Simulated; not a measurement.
# CaScC2N2: a trial structure relaxed, part 2 of 3

The task: take a trial cell of CaScC2N2 to zero force and stress.

DFT PBE, scalar-relativistic, plane waves, PAW.

**4. Coarse relaxation**

Contents of input.yaml:

```yaml
crystal:
  lattice:
    - [4.14990968, 0.0, 0.0]
    - [1.62190422, 4.20557132, 0.0]
    - [0.43536558, 1.56573778, 8.87581622]
  atoms:
    - { symbol: Ca, position: [0.0, 0.0, 0.0] }
    - { symbol: Sc, position: [0.5, 0.5, 0.5] }
    - { symbol: C, position: [0.80485545, 0.19514455, 0.19514455] }
    - { symbol: C, position: [0.19514455, 0.80485545, 0.80485545] }
    - { symbol: "N", position: [0.69644181, 0.30355819, 0.30355819] }
    - { symbol: "N", position: [0.30355819, 0.69644181, 0.69644181] }
basis:
  ecutwfc: 420
kpoints:
  mp_grid: { grid: [4, 4, 2] }
hamiltonian:
  xc: pbe
scf:
  occupations: { method: gaussian, width: 0.1 }
  lower_state_search: "off"
output:
  forces: true
  stress: true
  eigenvalues: true
relax:
  adjacent_minimum: "off"
  f_tol: 0.04
  max_steps: 70
  cell: { stress_tol: 0.4 }
```

The run is started by

```sh
> dft run input.yaml --threads 1 --pin off --max-ram 2560MiB --backend cpu --events-out ev --progress --plain --runs-dir out
```

Output:

```text
Warning: RAYON_NUM_THREADS=1 ignored (pool sized by the plan → 1); use --threads N
Engine: dft, x86_64-unknown-linux-gnu
Pseudopotentials: kind: paw
Pseudopotential: Ca, paw, valence charge 10, recommended cutoff 420 eV (normal), Ca.paw
Pseudopotential: Sc, paw, valence charge 11, recommended cutoff 420 eV (normal), Sc.paw
Pseudopotential: C, paw, valence charge 4, recommended cutoff 420 eV (normal), C.paw
Pseudopotential: N, paw, valence charge 5, recommended cutoff 420 eV (normal), N.paw
Functional definition: PBE
  parameter kappa = 0.804
  parameter beta = 0.06672455060314922
  exchange = pbe_x(kappa = kappa, mu = beta*pi^2/3)
  correlation = pbe_c(beta = beta)
Crystal: 6 atoms, lattice volume = 154.907 Å³
Basis set: ecut = 420 eV, 3007 PW (Γ), exchange–correlation on 60×64×128 points (8 copies of the dense FFT grid, shifted against one another)
Bands: 26, of which v1, the nominal top of the filled ones, is band 20 counted from 1 (19 counted from 0)
Symmetry: 2 space group operations
Space group: P-1 (ITA 2), of the structure as read, at distance tolerance 5.4e-5 Å
k-points: 20 of 32
Non-local potential: Ca, projectors of the file, l = 0: 3, l = 1: 2, l = 2: 2
Non-local potential: Sc, projectors of the file, l = 0: 3, l = 1: 2, l = 2: 3, l = 3: 1
Non-local potential: C, projectors of the file, l = 0: 2, l = 1: 2, l = 2: 1
Non-local potential: N, projectors of the file, l = 0: 2, l = 1: 2, l = 2: 1
PAW form: soft (Blöchl's): semilocal exchange-correlation on the pseudo side does not see the compensation charge
PAW one-centre angular grid: Ca, 110 points (default); XC on 64 Gauss nodes
PAW one-centre angular grid: Sc, 590 points (default); XC on 64 Gauss nodes
PAW one-centre angular grid: C, 110 points (default); XC on 64 Gauss nodes
PAW one-centre angular grid: N, 110 points (default); XC on 64 Gauss nodes
Initial density: superposition of atomic densities (neutral atoms: chi_scale 0, normalization atom), corrected by the library's trained network
Initial wavefunctions: pseudopotential atomic-orbital guess
Functional: x = pbe(κ = 0.804, μ = 0.2195149727645171), c = pbe(β = 0.06672455060314922)
SCF iter   1: F=—  HF=-5219.495955 eV  |F-HF|=—  |Δ(HF+E_count)|=         —  Δρ=1.15e-2  dr2=5.03e-1  ethr=1.77e-3  ⟨swp⟩=7.6  Hψ=2769  notcnv=0
preconditioner: auto → LDOS  [metal: Δε(μ)=0.008 eV  Ē_g=5.877 eV  σ=0.100 eV  W_gap=0.05  n_scr=30 (ndim 8)  ℏωp=13.0 eV  f_vac=0.028  D(μ)=6.17/eV (n_scr^D=46)  β→1.0]
SCF iter   2: F=—  HF=-5219.438710 eV  |F-HF|=—  |Δ(HF+E_count)|=   5.72e-2  Δρ=6.88e-3  dr2=1.50e-1  ethr=1.29e-3  ⟨swp⟩=2.2  Hψ=808  notcnv=0  defer=3
SCF iter   3: F=—  HF=-5219.435132 eV  |F-HF|=—  |Δ(HF+E_count)|=   3.58e-3  Δρ=4.66e-3  dr2=4.46e-2  ethr=3.84e-4  ⟨swp⟩=2.6  Hψ=919  notcnv=0  defer=3
SCF iter   4: F=—  HF=-5219.426501 eV  |F-HF|=—  |Δ(HF+E_count)|=   8.63e-3  Δρ=1.12e-3  dr2=2.32e-3  ethr=1.14e-4  ⟨swp⟩=2.0  Hψ=831  notcnv=0  defer=3
SCF iter   5: F=—  HF=-5219.426586 eV  |F-HF|=—  |Δ(HF+E_count)|=   8.44e-5  Δρ=3.19e-4  dr2=6.08e-4  ethr=5.94e-6  ⟨swp⟩=2.0  Hψ=762  notcnv=0  defer=3
SCF iter   6: F=—  HF=-5219.426657 eV  |F-HF|=—  |Δ(HF+E_count)|=   7.15e-5  Δρ=1.84e-4  dr2=2.13e-4  ethr=1.56e-6  ⟨swp⟩=1.9  Hψ=542  notcnv=0  defer=3
SCF iter   7: F=—  HF=-5219.426655 eV  |F-HF|=—  |Δ(HF+E_count)|=   2.09e-6  Δρ=1.12e-4  dr2=1.87e-5  ethr=5.45e-7  ⟨swp⟩=2.0  Hψ=555  notcnv=0  defer=3
SCF iter   8: F=—  HF=-5219.426627 eV  |F-HF|=—  |Δ(HF+E_count)|=   2.80e-5  Δρ=1.94e-5  dr2=8.43e-7  ethr=4.78e-8  ⟨swp⟩=2.0  Hψ=726  notcnv=0  defer=3
SCF iter   9: F=—  HF=-5219.426628 eV  |F-HF|=—  |Δ(HF+E_count)|=   4.29e-7  Δρ=1.12e-5  dr2=2.09e-7  ethr=2.16e-9  ⟨swp⟩=2.0  Hψ=769  notcnv=0  defer=3
SCF iter  10: F=-5219.426628 eV  HF=-5219.426628 eV  |F-HF|=4.41e-9  |Δ(HF+E_count)|=   1.37e-8  Δρ=3.97e-6  dr2=3.83e-8  ethr=2.56e-10  ⟨swp⟩=7.0  Hψ=2078  notcnv=0
SCF 1 converged in 10 iterations: F = -5219.426628 eV  dr2 = 3.83e-8
relax step   1: F+E_penalty+E_count = -5219.42662767 eV  Δ(F+E_penalty+E_count) = +0.000e0 eV  max|allowed force component| = 2.067e0 eV/Å  Δτ_max = 0.0000 Å  P = +5.941 GPa  Ω = 154.907 Å³  (10 SCF iters, dr2 threshold 1.00e-7 eV, accepted)
[... from here on, the SCF cycles and remarks between the steps are left out ...]
relax step   2: F+E_penalty+E_count = -5220.65210448 eV  Δ(F+E_penalty+E_count) = -1.225e0 eV  max|allowed force component| = 3.053e-1 eV/Å  Δτ_max = 0.1514 Å  P = -0.066 GPa  Ω = 153.917 Å³  energy of the carried Pulay correction = +1.185e-3 eV  (9 SCF iters, dr2 threshold 6.00e-7 eV, accepted)
relax step   3: F+E_penalty+E_count = -5221.02657436 eV  Δ(F+E_penalty+E_count) = -3.745e-1 eV  max|allowed force component| = 2.698e-1 eV/Å  Δτ_max = 0.0848 Å  P = -1.289 GPa  Ω = 143.265 Å³  energy of the carried Pulay correction = +1.443e-2 eV  (8 SCF iters, dr2 threshold 6.00e-7 eV, accepted)
relax step   4: F+E_penalty+E_count = -5221.37308729 eV  Δ(F+E_penalty+E_count) = -3.465e-1 eV  max|allowed force component| = 3.555e-1 eV/Å  Δτ_max = 0.0900 Å  P = -2.285 GPa  Ω = 133.147 Å³  energy of the carried Pulay correction = +2.793e-2 eV  (8 SCF iters, dr2 threshold 6.00e-7 eV, accepted)
relax step   5: F+E_penalty+E_count = -5221.72897449 eV  Δ(F+E_penalty+E_count) = -3.559e-1 eV  max|allowed force component| = 4.402e-1 eV/Å  Δτ_max = 0.0918 Å  P = -2.903 GPa  Ω = 123.350 Å³  energy of the carried Pulay correction = +4.194e-2 eV  (8 SCF iters, dr2 threshold 6.00e-7 eV, accepted)
relax step   6: F+E_penalty+E_count = -5222.10211181 eV  Δ(F+E_penalty+E_count) = -3.731e-1 eV  max|allowed force component| = 5.330e-1 eV/Å  Δτ_max = 0.0943 Å  P = -3.157 GPa  Ω = 114.021 Å³  energy of the carried Pulay correction = +5.623e-2 eV  (8 SCF iters, dr2 threshold 6.00e-7 eV, accepted)
relax step   7: F+E_penalty+E_count = -5222.43934130 eV  Δ(F+E_penalty+E_count) = -3.372e-1 eV  max|allowed force component| = 6.308e-1 eV/Å  Δτ_max = 0.0879 Å  P = -3.141 GPa  Ω = 105.005 Å³  energy of the carried Pulay correction = +7.102e-2 eV  (8 SCF iters, dr2 threshold 6.00e-7 eV, accepted)
relax step   8: F+E_penalty+E_count = -5222.70553033 eV  Δ(F+E_penalty+E_count) = -2.662e-1 eV  max|allowed force component| = 3.510e-1 eV/Å  Δτ_max = 0.0797 Å  P = -1.360 GPa  Ω = 97.285 Å³  energy of the carried Pulay correction = +8.451e-2 eV  (7 SCF iters, dr2 threshold 6.00e-7 eV, accepted)
relax step   9: F+E_penalty+E_count = -5222.91621148 eV  Δ(F+E_penalty+E_count) = -2.107e-1 eV  max|allowed force component| = 5.121e-1 eV/Å  Δτ_max = 0.1087 Å  P = -1.142 GPa  Ω = 94.641 Å³  energy of the carried Pulay correction = +8.932e-2 eV  (7 SCF iters, dr2 threshold 6.00e-7 eV, accepted)
relax step  10: F+E_penalty+E_count = -5223.23032418 eV  Δ(F+E_penalty+E_count) = -3.141e-1 eV  max|allowed force component| = 9.478e-1 eV/Å  Δτ_max = 0.1196 Å  P = +0.582 GPa  Ω = 88.353 Å³  energy of the carried Pulay correction = +1.012e-1 eV  (8 SCF iters, dr2 threshold 6.00e-7 eV, accepted)
relax step  11: F+E_penalty+E_count = -5223.54176473 eV  Δ(F+E_penalty+E_count) = -3.114e-1 eV  max|allowed force component| = 1.733e0 eV/Å  Δτ_max = 0.1370 Å  P = +2.994 GPa  Ω = 83.081 Å³  energy of the carried Pulay correction = +1.116e-1 eV  (7 SCF iters, dr2 threshold 6.00e-7 eV, accepted)
relax step  12: F+E_penalty+E_count = -5223.91101798 eV  Δ(F+E_penalty+E_count) = -3.693e-1 eV  max|allowed force component| = 1.965e0 eV/Å  Δτ_max = 0.1931 Å  P = +5.464 GPa  Ω = 78.754 Å³  energy of the carried Pulay correction = +1.204e-1 eV  (8 SCF iters, dr2 threshold 6.00e-7 eV, accepted)
relax step  13: F+E_penalty+E_count = -5224.33010299 eV  Δ(F+E_penalty+E_count) = -4.191e-1 eV  max|allowed force component| = 1.196e0 eV/Å  Δτ_max = 0.1947 Å  P = +1.219 GPa  Ω = 79.211 Å³  energy of the carried Pulay correction = +1.195e-1 eV  (7 SCF iters, dr2 threshold 6.00e-7 eV, accepted)
relax step  14: F+E_penalty+E_count = -5224.67531364 eV  Δ(F+E_penalty+E_count) = -3.452e-1 eV  max|allowed force component| = 4.649e-1 eV/Å  Δτ_max = 0.1949 Å  P = +0.197 GPa  Ω = 76.022 Å³  energy of the carried Pulay correction = +1.262e-1 eV  (7 SCF iters, dr2 threshold 6.00e-7 eV, accepted)
relax step  15: F+E_penalty+E_count = -5224.85824997 eV  Δ(F+E_penalty+E_count) = -1.829e-1 eV  max|allowed force component| = 2.134e-1 eV/Å  Δτ_max = 0.2000 Å  P = +0.278 GPa  Ω = 75.811 Å³  energy of the carried Pulay correction = +1.266e-1 eV  (8 SCF iters, dr2 threshold 6.00e-7 eV, accepted)
relax step  16: F+E_penalty+E_count = -5224.88791078 eV  Δ(F+E_penalty+E_count) = -2.966e-2 eV  max|allowed force component| = 8.437e-1 eV/Å  Δτ_max = 0.0973 Å  P = -1.446 GPa  Ω = 75.461 Å³  energy of the carried Pulay correction = +1.274e-1 eV  (6 SCF iters, dr2 threshold 6.00e-7 eV, accepted)
relax step  17: F+E_penalty+E_count = -5224.91280093 eV  Δ(F+E_penalty+E_count) = -2.489e-2 eV  max|allowed force component| = 4.051e-1 eV/Å  Δτ_max = 0.0524 Å  P = -0.881 GPa  Ω = 75.768 Å³  energy of the carried Pulay correction = +1.267e-1 eV  (6 SCF iters, dr2 threshold 6.00e-7 eV, accepted)
relax step  18: F+E_penalty+E_count = -5224.92236396 eV  Δ(F+E_penalty+E_count) = -9.563e-3 eV  max|allowed force component| = 1.093e-1 eV/Å  Δτ_max = 0.0258 Å  P = -0.466 GPa  Ω = 75.876 Å³  energy of the carried Pulay correction = +1.265e-1 eV  (6 SCF iters, dr2 threshold 6.00e-7 eV, accepted)
relax step  19: F+E_penalty+E_count = -5224.93201496 eV  Δ(F+E_penalty+E_count) = -9.651e-3 eV  max|allowed force component| = 6.683e-2 eV/Å  Δτ_max = 0.0506 Å  P = +1.026 GPa  Ω = 74.550 Å³  energy of the carried Pulay correction = +1.293e-1 eV  (6 SCF iters, dr2 threshold 6.00e-7 eV, accepted)
relax step  20: F+E_penalty+E_count = -5224.93447456 eV  Δ(F+E_penalty+E_count) = -2.460e-3 eV  max|allowed force component| = 7.659e-2 eV/Å  Δτ_max = 0.0330 Å  P = +0.011 GPa  Ω = 75.177 Å³  energy of the carried Pulay correction = +1.280e-1 eV  (6 SCF iters, dr2 threshold 6.00e-7 eV, accepted)
relax step  21: F+E_penalty+E_count = -5224.93274706 eV  Δ(F+E_penalty+E_count) = +1.728e-3 eV  max|allowed force component| = 1.326e-1 eV/Å  Δτ_max = 0.0116 Å  P = -0.083 GPa  Ω = 75.622 Å³  energy of the carried Pulay correction = +1.270e-1 eV  (6 SCF iters, dr2 threshold 5.97e-7 eV, rejected (line search))
relax step  22: F+E_penalty+E_count = -5224.93514803 eV  Δ(F+E_penalty+E_count) = -6.735e-4 eV  max|allowed force component| = 7.754e-3 eV/Å  Δτ_max = 0.0048 Å  P = +0.028 GPa  Ω = 75.324 Å³  energy of the carried Pulay correction = +1.277e-1 eV  (6 SCF iters, accepted)
relax step  23: F+E_penalty+E_count = -5224.94383947 eV  Δ(F+E_penalty+E_count) = -8.691e-3 eV  max|allowed force component| = 3.743e-2 eV/Å  Δτ_max = 0.0000 Å  P = +0.071 GPa  Ω = 75.324 Å³  stress off target by 8.63e-1 GPa  SCF on the basis re-selected at this cell (its energy is not comparable with the rows above)  (6 SCF iters)
relax step  24: F+E_penalty+E_count = -5224.94666263 eV  Δ(F+E_penalty+E_count) = -2.823e-3 eV  max|allowed force component| = 2.022e-2 eV/Å  Δτ_max = 0.0136 Å  P = +0.002 GPa  Ω = 75.218 Å³  energy of the carried Pulay correction = +2.996e-4 eV  (6 SCF iters, dr2 threshold 6.00e-7 eV, accepted)
relax step  25: F+E_penalty+E_count = -5224.94653667 eV  Δ(F+E_penalty+E_count) = +1.260e-4 eV  max|allowed force component| = 2.039e-2 eV/Å  Δτ_max = 0.0000 Å  P = -0.001 GPa  Ω = 75.218 Å³  stress off target by 2.67e-1 GPa  SCF on the basis re-selected at this cell (its energy is not comparable with the rows above)  (6 SCF iters)
basis re-selected at this cell: Δ(F+E_penalty+E_count) = +1.260e-4 eV, ΔP = -0.002 GPa vs the last step (what re-selecting the basis moved, of the pressure what is left beyond the Pulay correction that the steps carried, after the strain that the cell walked since its last selection, with what the two solves' SCF thresholds leave and, on support functions, any second-order correction that the steps lacked; it is no measure of the basis error at this ecutwfc). This SCF's stress stands 2.67e-1 GPa from its target on what of the cell is left free (relax.cell.stress_tol is 4.00e-1 GPa) and its largest allowed force component is 2.04e-2 eV/Å (relax.f_tol is 4.00e-2 eV/Å): within both
SCF converged after 6 iterations
Free energy (F): -5224.946537 eV
Harris-Foulkes:  -5224.946537 eV  (|F-HF|=0.00e0)
Internal energy: -5224.942403 eV  (E = F + TS)
E sigma→0 (E₀):  -5224.944470 eV
Entropy (-TS):   -0.004133 eV (-0.689 meV/atom)
Fermi energy:    10.194579 eV
--- Per-component energies (eV) ---
  E_band       = -276.426731
  E_kinetic    = 976.606175
  E_local      = -2086.496960  (includes V_loc(G=0)·N_el)
  E_nonlocal   = 294.066756
  E_hartree    = 671.024742
  E_xc         = -457.903277
  E_vxc        = -572.057727  (∫ρ·V_xc dr)
  E_paw        = -2265.641141  (= ΣΔE_a)
  E_vpaw       = -230.594655  (= ΣTr[D̂ρ^β])
  E_aug_tail   = 0.000201  (compensation charges beyond the density's cutoff)
  E_ewald      = -2356.598900
  E_smearing   = -0.004133  (= −TS)
  E_closure    = 0.000000  (closes the sum)
  Σ components = -5224.946537   (vs F -5224.946537, Δ=0.00e0)
--- Forces (eV/Å), atoms counted from 1 ---
  atom   1  Ca     0.00000000     0.00000000     0.00000000
  atom   2  Sc     0.00000000     0.00000000     0.00000000
  atom   3  C     -0.01695786    -0.01233332     0.02038516
  atom   4  C      0.01695786     0.01233332    -0.02038516
  atom   5  N      0.00188407     0.01331066    -0.00944170
  atom   6  N     -0.00188407    -0.01331066     0.00944170
  max |Σ_I F_I| component: 0.00e0 eV/Å
--- Stress (GPa, compression-positive) ---
        0.039823       0.104837       0.218370
        0.104837      -0.003608      -0.053692
        0.218370      -0.053692      -0.038386
  P = ⅓ Tr σ = -0.0007 GPa (-0.007 kbar)
--- Band table (eV; the first three rows and the last of 20) ---
  k-point 0: bands = ["-39.9393", "-30.6522", "-18.7006", "-18.6153", "-18.4364", "-11.9501", "-11.6956", "-11.5447", "-9.6179", "-8.8900", "0.6338", "2.6857", "2.9637", "3.4069", "3.9575", "4.6828", "5.1166", "5.4743", "8.8984", "9.4093", "10.9229", "11.5754", "12.2349", "12.2547", "12.5930", "12.9771"]
[... 3 lines left out ...]
--- Relaxed structure (23 steps of the walk, 22 accepted, 2 SCFs on fresh bases) ---
  F+E_penalty+E_count = -5224.94653667 eV   max|allowed force component| = 2.039e-2 eV/Å   (the final SCF, on the basis selected at the relaxed cell)
  cell:  # Å, volume = 75.2178 Å³
    - [3.4762939323485496, 0.12934858665249852, 0.2409146534350381]
    - [1.4897192907448504, 3.3411586152468016, 1.373551819812739]
    - [0.928766932010245, 3.938816401001441, 8.159059427382669]
  atoms:
    - { symbol: Ca, position: [0.0, 0.0, 0.0] }
    - { symbol: Sc, position: [0.49999999999999994, 0.5000000000000001, 0.5] }
    - { symbol: C, position: [0.8091904472586181, 0.15137909067709832, 0.22581684259347967] }
    - { symbol: C, position: [0.190809552741382, 0.8486209093229014, 0.7741831574065207] }
    - { symbol: N, position: [0.6954144008955845, 0.27778447837796827, 0.3251046594065365] }
    - { symbol: N, position: [0.3045855991044154, 0.7222155216220318, 0.6748953405934639] }
```

Wall time 69 s (1 thread of Intel Xeon 6975P-C (Granite Rapids), shared host); peak memory 0.52 GiB.

Step by step:

| step | E - E(step 1) (eV/cell) | largest force component (eV/Å) | pressure (GPa) | volume (Å³) |
| --- | --- | --- | --- | --- |
| 1 | 0.0000 | 2.0666 | 5.94 | 154.91 |
| 2 | -1.2255 | 0.3053 | -0.07 | 153.92 |
| 3 | -1.5999 | 0.2698 | -1.29 | 143.26 |
| 4 | -1.9465 | 0.3555 | -2.29 | 133.15 |
| 5 | -2.3023 | 0.4402 | -2.90 | 123.35 |
| 6 | -2.6755 | 0.5330 | -3.16 | 114.02 |
| 7 | -3.0127 | 0.6308 | -3.14 | 105.00 |
| 8 | -3.2789 | 0.3510 | -1.36 | 97.29 |
| 9 | -3.4896 | 0.5121 | -1.14 | 94.64 |
| 10 | -3.8037 | 0.9478 | 0.58 | 88.35 |
| 11 | -4.1151 | 1.7334 | 2.99 | 83.08 |
| 12 | -4.4844 | 1.9647 | 5.46 | 78.75 |
| 13 | -4.9035 | 1.1957 | 1.22 | 79.21 |
| 14 | -5.2487 | 0.4649 | 0.20 | 76.02 |
| 15 | -5.4316 | 0.2134 | 0.28 | 75.81 |
| 16 | -5.4613 | 0.8437 | -1.45 | 75.46 |
| 17 | -5.4862 | 0.4051 | -0.88 | 75.77 |
| 18 | -5.4957 | 0.1093 | -0.47 | 75.88 |
| 19 | -5.5054 | 0.0668 | 1.03 | 74.55 |
| 20 | -5.5078 | 0.0766 | 0.01 | 75.18 |
| 21 | -5.5061 | 0.1326 | -0.08 | 75.62 |
| 22 | -5.5085 | 0.0078 | 0.03 | 75.32 |
| 23 | -5.5172 | 0.0374 | 0.07 | 75.32 |
| 24 | -5.5200 | 0.0202 | 0.00 | 75.22 |
| 25 | -5.5199 | 0.0204 | 0.00 | 75.22 |

Step 1 is the start. Steps 23, 25 each repeat the geometry before them on a plane-wave basis chosen anew, so the energy can jump there without any move. Step 21 was tried and not accepted.

|  | before | after | change |
| --- | --- | --- | --- |
| a (Å) | 4.150 | 3.487 | -16.0 % |
| b (Å) | 4.507 | 3.908 | -13.3 % |
| c (Å) | 9.023 | 9.108 | +0.9 % |
| α (°) | 79.67 | 43.65 | -45.2 % |
| β (°) | 87.23 | 79.65 | -8.7 % |
| γ (°) | 68.91 | 64.15 | -6.9 % |
| volume (Å³/atom) | 25.82 | 12.54 | -51.4 % |
| shortest distance (Å) | 1.170 | 1.251 | +6.9 % |
| space group (0.01 Å) | P-1 | P-1 | same |

The run keeps the 2 symmetry operations of the start, so it could not have lowered the symmetry.

**5. Another rough relaxation**

The end of the coarse run is made exact in the group found at a tolerance of 0.06 Å and reduced to its primitive cell.

Contents of input.yaml:

```yaml
crystal:
  lattice:
    - [3.4870317508, 0.0, 0.0]
    - [1.703966428, 3.5164964768, 0.0]
    - [1.7148121796, -0.5027709216, 6.1341483236]
  atoms:
    - { symbol: Ca, position: [0.0, 0.0, 0.0] }
    - { symbol: Sc, position: [0.0, 0.5, 0.5] }
    - { symbol: C, position: [0.5833736047, 0.6030127759, 0.2258168426] }
    - { symbol: C, position: [0.4166263953, 0.3969872241, 0.7741831574] }
    - { symbol: "N", position: [0.3703097415, 0.9279937972, 0.3251046594] }
    - { symbol: "N", position: [0.6296902585, 0.0720062028, 0.6748953406] }
basis:
  ecutwfc: 420
kpoints:
  mp_grid: { grid: [6, 6, 4] }
hamiltonian:
  xc: pbe
scf:
  occupations: { method: gaussian, width: 0.1 }
  lower_state_search: "off"
output:
  forces: true
  stress: true
  eigenvalues: true
relax:
  adjacent_minimum: "off"
  f_tol: 0.04
  max_steps: 70
  cell: { stress_tol: 0.4 }
```

The run is started by

```sh
> dft run input.yaml --threads 1 --pin off --max-ram 2560MiB --backend cpu --events-out ev --progress --plain --runs-dir out
```

Output, cut to the lines that bear on the results:

```text
[...]
relax step  13: F+E_penalty+E_count = -5224.91706241 eV  Δ(F+E_penalty+E_count) = -6.552e-4 eV  max|allowed force component| = 3.454e-2 eV/Å  Δτ_max = 0.0000 Å  P = -0.005 GPa  Ω = 76.531 Å³  stress off target by 2.15e-1 GPa  SCF on the basis re-selected at this cell (its energy is not [...]
SCF converged after 5 iterations
Free energy (F): -5224.917062 eV
[...]
E sigma→0 (E₀):  -5224.911561 eV
[...]
  atoms:
    - { symbol: Ca, position: [0.0, 0.0, 0.0] }
    - { symbol: Sc, position: [0.0, 0.5000000000000001, 0.5000000000000002] }
    - { symbol: C, position: [0.5734429445826639, 0.6159014247937601, 0.23569587411720638] }
    - { symbol: C, position: [0.42655705541733613, 0.38409857520624013, 0.7643041258827941] }
    - { symbol: N, position: [0.3782510769746167, 0.9504695431195582, 0.30499372785774304] }
    - { symbol: N, position: [0.6217489230253833, 0.04953045688044219, 0.6950062721422575] }
```

Wall time 59 s (1 thread of Intel Xeon 6975P-C (Granite Rapids), shared host); peak memory 0.53 GiB.

**6. Spin check on a coarse mesh**

Contents of input.yaml:

```yaml
crystal:
  lattice:
    - [3.5626062295, 0.0, 0.0]
    - [-1.6751300205, 3.7003258707, 0.0]
    - [-1.7446866753, -0.8216622038, 5.8053957463]
  atoms:
    - { symbol: Ca, position: [0.0, 0.0, 0.0] }
    - { symbol: Sc, position: [0.0, 0.5, 0.5] }
    - { symbol: C, position: [0.4250402435, 0.6159014248, 0.2356958741], spin: 1.0 }
    - { symbol: C, position: [0.5749597565, 0.3840985752, 0.7643041259], spin: 1.0 }
    - { symbol: "N", position: [0.633714348, 0.9504695431, 0.3049937279], spin: 1.0 }
    - { symbol: "N", position: [0.366285652, 0.0495304569, 0.6950062721], spin: 1.0 }
basis:
  ecutwfc: 420
kpoints:
  mp_grid: { grid: [6, 6, 4] }
hamiltonian:
  xc: pbe
scf:
  occupations: { method: gaussian, width: 0.1 }
  lower_state_search: "off"
output:
  forces: true
  stress: true
  eigenvalues: true
  populations: true
magnetization:
  spin_polarized: true
```

The run is started by

```sh
> dft run input.yaml --threads 1 --pin off --max-ram 2560MiB --backend cpu --events-out ev --progress --plain --runs-dir out
```

Output, cut to the lines that bear on the results:

```text
[...]
SCF converged after 17 iterations
Magnetization: 0.0000 μB (19.5000 up, 19.5000 down)
Absolute magnetization: 0.0000 μB (∫|ρ↑−ρ↓|, with the PAW one-centre terms)
Spin contamination: 0.0000 ħ² per cell (⟨S²⟩ above its minimum at these occupations)
[...]
       -0.423636      -0.116387       0.139705
  P = ⅓ Tr σ = 0.0407 GPa (0.407 kbar)
--- Band table (eV; the first three rows and the last of 152) ---
[... band rows left out ...]
[...]
--- Löwdin populations: 6 sites ---
  site symbol       q [e]    m [muB]
     0     Ca      8.3062     0.0000
     1     Sc     10.2097    -0.0000
     2      C      4.5344    -0.0000
     3      C      4.5344    -0.0000
     4      N      5.4657     0.0000
     5      N      5.4657     0.0000
  spilling = 0.012410 (of n_electrons = 39.000000)
```

It took 17 s on 1 thread of Intel Xeon 6975P-C (Granite Rapids), shared host; peak memory 0.58 GiB.

Per atom:

```
atom  Löwdin electrons
 Ca1              8.31
 Sc2             10.21
  C3              4.53
  C4              4.53
  N5              5.47
  N6              5.47
```

The Löwdin counts miss 0.48 of the 39 electrons, which the atomic orbitals do not span, so they are no charges.

The same cell is solved with trial moments on C and N. The largest site moment that stays is 0.00 μB and the cell's total 0.00 μB. The workflow keeps spin only above 0.25 μB on a site, so the next run goes without spin.

[end of part 2 of 3]
